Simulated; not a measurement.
# AcSe (zincblende): a single-point run

Aim: a sound single-point run of AcSe (zincblende). The structure is shown as the input types it.

Method: Kohn-Sham DFT, with the functional, basis and potentials that each input names (as first typed).

1 further run of the same task is left out (set aside as unsound or not needed).

### Step 1. The starting structure

The structure is cubic, space group F-43m (No. 216). Conventional cell: a = 7.020 Å, b = 7.020 Å, c = 7.020 Å, α = 90.00°, β = 90.00°, γ = 90.00°. Around Ac (site symmetry -43m) lie 4 Se at 3.04 Å. Se (site symmetry -43m) has 4 Ac at 3.04 Å as nearest neighbours.

Structure file:

```
CELL_PARAMETERS angstrom
0.00000 3.51018 3.51018
3.51018 0.00000 3.51018
3.51018 3.51018 0.00000
ATOMIC_POSITIONS crystal
Ac 0.00000 0.00000 0.00000
Se 0.25000 0.25000 0.25000
```

### Step 2. The calculation

Contents of input.yaml:

```yaml
crystal:
  lattice:
    - [0.0, 3.510180387, 3.510180387]
    - [3.510180387, 0.0, 3.510180387]
    - [3.510180387, 3.510180387, 0.0]
  atoms:
    - { symbol: Ac, position: [0.0, 0.0, 0.0] }
    - { symbol: Se, position: [0.25, 0.25, 0.25] }
basis:
  ecutwfc: 600
  ecutrho_ratio: 5
kpoints:
  mp_grid: { grid: [8, 8, 8] }
hamiltonian:
  xc: r2scan
  hubbard: { sites: [{ species: Ac, l: f, u_eff: 40.0 }] }
scf:
  occupations: { method: gaussian, width: 0.05 }
  max_iter: 75
output:
  forces: true
  stress: true
```

Run with:

```console
> dft run input.yaml --threads 2 --pin off --max-ram 3072MiB --backend cpu --events-out ev --progress --plain --runs-dir out
```

**Question.** How will this run end, and is anything wrong with its input?

This run ends as converged, with warnings (filled band counts differ across k points). Convergence says nothing about whether the input makes sense.

The suspect setting: hamiltonian.hubbard.sites is [{species: Ac, l: f, u_eff: 40.0}]. A U of this value distorts the shell's occupations and the levels near the Fermi energy.

The test: delete hamiltonian.hubbard.sites.

Of two timed runs behind this (inputs of 2 atoms), the shorter took 8.5 s of wall time and the longer 9.4 s, on 2 threads of Arm Neoverse V2. Of these: r2SCAN single point, 8.5 s. The hosts were shared with other jobs. The program was a development build.
